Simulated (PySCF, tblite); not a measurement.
# C4H22N2Si4, a complex of two parts: infrared bands, interaction energy, NMR shifts and core binding energies, part 4 of 4

tblite 0.8.0 and PySCF 2.14.0. Atoms count from 0, parts from 1. Earlier steps stand in the parts before.

## 9. Interaction energy: B3LYP-D3(BJ)/STO-3G

Job settings and geometry (Å):

```
{"job": {"kind": "inter", "xc": "B3LYP", "basis": "STO-3G", "disp": "d3bj", "scf": {"conv": 0.1, "max_cycle": 72}}, "charge": 0, "multiplicity": 1, "parts": [{"atoms": "0-15", "charge": 0, "multiplicity": 1}, {"atoms": "16-31", "charge": 0, "multiplicity": 1}]}
N     -1.607893     0.633965     1.425453
C     -0.252296     1.111942     1.212636
C      0.100853     0.847693    -0.243396
Si    -0.580915    -0.894100    -0.629998
Si     1.934310     1.150551    -0.605761
H     -2.265893     1.231721     0.932910
H     -1.857134     0.639907     2.409120
H      0.409082     0.529567     1.862427
H     -0.113965     2.175770     1.476677
H     -0.471378     1.550315    -0.859391
H     -0.229793    -1.806136     0.456420
H     -2.020602    -0.897543    -0.878250
H      0.080993    -1.362124    -1.859914
H      2.767504     0.215762     0.154568
H      2.189816     1.007664    -2.039069
H      2.298429     2.516941    -0.202503
N     -2.887156     3.732715     0.838749
C     -1.958013     4.303589    -0.126903
C     -2.612399     4.327397    -1.501374
Si    -3.688818     2.761287    -1.696324
Si    -1.309999     4.560320    -2.865004
H     -3.693930     4.340415     0.940322
H     -2.452114     3.648063     1.752959
H     -1.078309     3.654114    -0.147627
H     -1.608897     5.311767     0.156305
H     -3.294708     5.184225    -1.537250
H     -2.918631     1.561934    -1.383288
H     -4.897364     2.828311    -0.871797
H     -4.118476     2.706432    -3.100104
H     -0.403077     3.410502    -2.894367
H     -1.983227     4.722324    -4.153953
H     -0.524724     5.769697    -2.586475
```

Method: B3LYP-D3(BJ)/STO-3G interaction energy, counterpoise and uncorrected, gas phase.

Standard output:

```text
part 1, own basis, geometry of the cluster
final grid: 116352 points
cycle   1  E = -708.1311157481  dE = -1.020e-01  |g| = 4.150e-01  |ddm| = 4.523e+00
cycle   2  E = -708.1380660742  dE = -6.950e-03  |g| = 3.980e-01  |ddm| = 1.107e+00
cycle   3  E = -708.1870185695  dE = -4.895e-02  |g| = 3.881e-02  |ddm| = 5.721e-01
converged SCF energy = -708.1870185695

part 2, own basis, geometry of the cluster
final grid: 116352 points
cycle   1  E = -708.1311520406  dE = -1.158e-01  |g| = 4.161e-01  |ddm| = 4.519e+00
cycle   2  E = -708.1384411391  dE = -7.289e-03  |g| = 3.981e-01  |ddm| = 1.111e+00
cycle   3  E = -708.1875262826  dE = -4.909e-02  |g| = 3.973e-02  |ddm| = 5.723e-01
converged SCF energy = -708.1875262826

part 1, own basis, relaxed alone
final grid: 116352 points
cycle   1  E = -708.1311476725  dE = -1.042e-01  |g| = 4.154e-01  |ddm| = 4.522e+00
cycle   2  E = -708.1380880925  dE = -6.940e-03  |g| = 3.983e-01  |ddm| = 1.108e+00
cycle   3  E = -708.1871468687  dE = -4.906e-02  |g| = 3.911e-02  |ddm| = 5.729e-01
converged SCF energy = -708.1871468687

part 2, own basis, relaxed alone: E = -708.1871468687 (as before)

cluster
final grid: 232704 points
cycle   1  E = -1416.3750263571  dE = -3.675e-03  |g| = 6.269e-02  |ddm| = 2.939e-01
converged SCF energy = -1416.3750263571

part 1 in the basis of the cluster
final grid: 232704 points
cycle   1  E = -708.1876042882  dE = -5.856e-04  |g| = 4.366e-02  |ddm| = 1.233e-01
converged SCF energy = -708.1876042882

part 2 in the basis of the cluster
final grid: 232704 points
cycle   1  E = -708.1890543507  dE = -1.528e-03  |g| = 4.436e-02  |ddm| = 1.422e-01
converged SCF energy = -708.1890543507

Interaction energy (kcal/mol)
  counterpoise       -5.513
  uncorrected        -6.839
  dispersion part    -6.537
  deformation        -0.097
  binding            -5.609

Decomposition of the uncorrected value (kcal/mol)
  electrostatic      -1.573
  Pauli               3.576
  orbital            -2.306
  dispersion         -6.537

Charge of each part in the cluster: -0.003 0.003
```

It took 13 s on 1 thread of Arm Neoverse V1, shared host; peak memory 0.73 GiB.

It converged, yet the result is unsound: the SCF threshold of 0.1 Eh is far too loose; the basis STO-3G is minimal.

## 10. Comparing the runs

Energies in kcal/mol, with wall time:

| run | counterpoise | BSSE | electrostatic | Pauli | orbital | dispersion | time |
| --- | --- | --- | --- | --- | --- | --- | --- |
| PBE0-D3(BJ)/def2-SVP | -5.19 | 1.76 | -2.74 | 3.64 | -3.46 | -4.40 | 94 s |
| revPBE-D3(BJ)/def2-SVP | -5.58 | 2.11 | -2.62 | 7.00 | -4.02 | -8.06 | 100 s |

## 11. Side by side: NMR shifts

Shifts (ppm) of some atoms, chosen among heavy atoms and hydrogens apart, with basis size and wall time:

| run | H22 | H6 | N16 | N0 | Si20 | Si3 | Si19 | functions | time |
| --- | --- | --- | --- | --- | --- | --- | --- | --- | --- |
| PBE0/pcSseg-1 | 1.37 | 1.06 | 58.1 | 55.4 | -69.5 | -74.8 | -74.9 | 308 | 2.7 min |
| OPBE/def2-SVP | 1.14 | 0.80 | 51.3 | 48.5 | -74.3 | -81.4 | -81.4 | 266 | 2.1 min |

## 12. Summary of results

This closing draws on all 4 parts.

| quantity | value |
| --- | --- |
| binding energy (GFN2-xTB) | -5.35 kcal/mol |
| strongest single infrared mode (GFN2-xTB) | 791 cm⁻¹ |
| interaction energy, counterpoise (PBE0-D3(BJ)/def2-SVP) | -5.19 kcal/mol |
| superposition error | 1.76 kcal/mol |
| binding energy (with deformation) | -5.14 kcal/mol |
| ΔG of binding, 298 K, 1 atm (xTB thermal terms) | +7.5 kcal/mol |
| 13C shifts against TMS (PBE0/pcSseg-1) | 46.6, 45.6, 8.0, 6.8 ppm |
| 1H shifts against TMS (PBE0/pcSseg-1) | 4.57, 4.38, 4.02, 4.01, 3.97, 3.95, 3.86, 3.78, 3.76, 3.75, 3.71, 3.70, 3.57, 3.41 ppm and more |
| 15N shifts against NH3 (PBE0/pcSseg-1) | 58.1, 55.4 ppm |
| 29Si shifts against TMS (PBE0/pcSseg-1) | -69.5, -72.6, -74.8, -74.9 ppm |
| largest proton shift on binding | H5, +1.40 ppm |
| N1s binding energies, SCAN/pcX-2 | N16 405.20, N0 404.59 eV |
| range of the interaction energy over the runs of this table | -5.58 to -5.19 kcal/mol |
| range of the shift of N0 | 48.5 to 55.4 ppm |
| runs | 8, of which 0 failed and 1 ended on unsound input |

At its xTB geometry the search ends with the contact H5···N16 (inside the van der Waals sum, 2.58 Å); 4 starts can't prove it the lowest minimum. No mode is imaginary at GFN2-xTB; the softest lies at 17 cm⁻¹. The attractive terms split as dispersion 42 %, orbital 33 %, electrostatic 26 %, against 3.64 kcal/mol of Pauli repulsion. The terms sum to the uncorrected energy, so the orbital term holds the superposition error. The superposition error is 34 % of the corrected value, so this basis is small for the task. With harmonic xTB thermal terms the free energy of binding in the gas phase is about +7.5 kcal/mol; soft modes make that rough. The geometry is that of tight binding, not a minimum at this level, so the binding values are rough. A part with a negative deformation was relaxed at another level. On binding (GIAO PBE0/pcSseg-1 NMR shielding, non-relativistic, gas phase), H5 moves most among the protons, 1.40 ppm downfield. The interaction energy runs from -5.58 (revPBE-D3(BJ)/def2-SVP) to -5.19 kcal/mol (PBE0-D3(BJ)/def2-SVP).
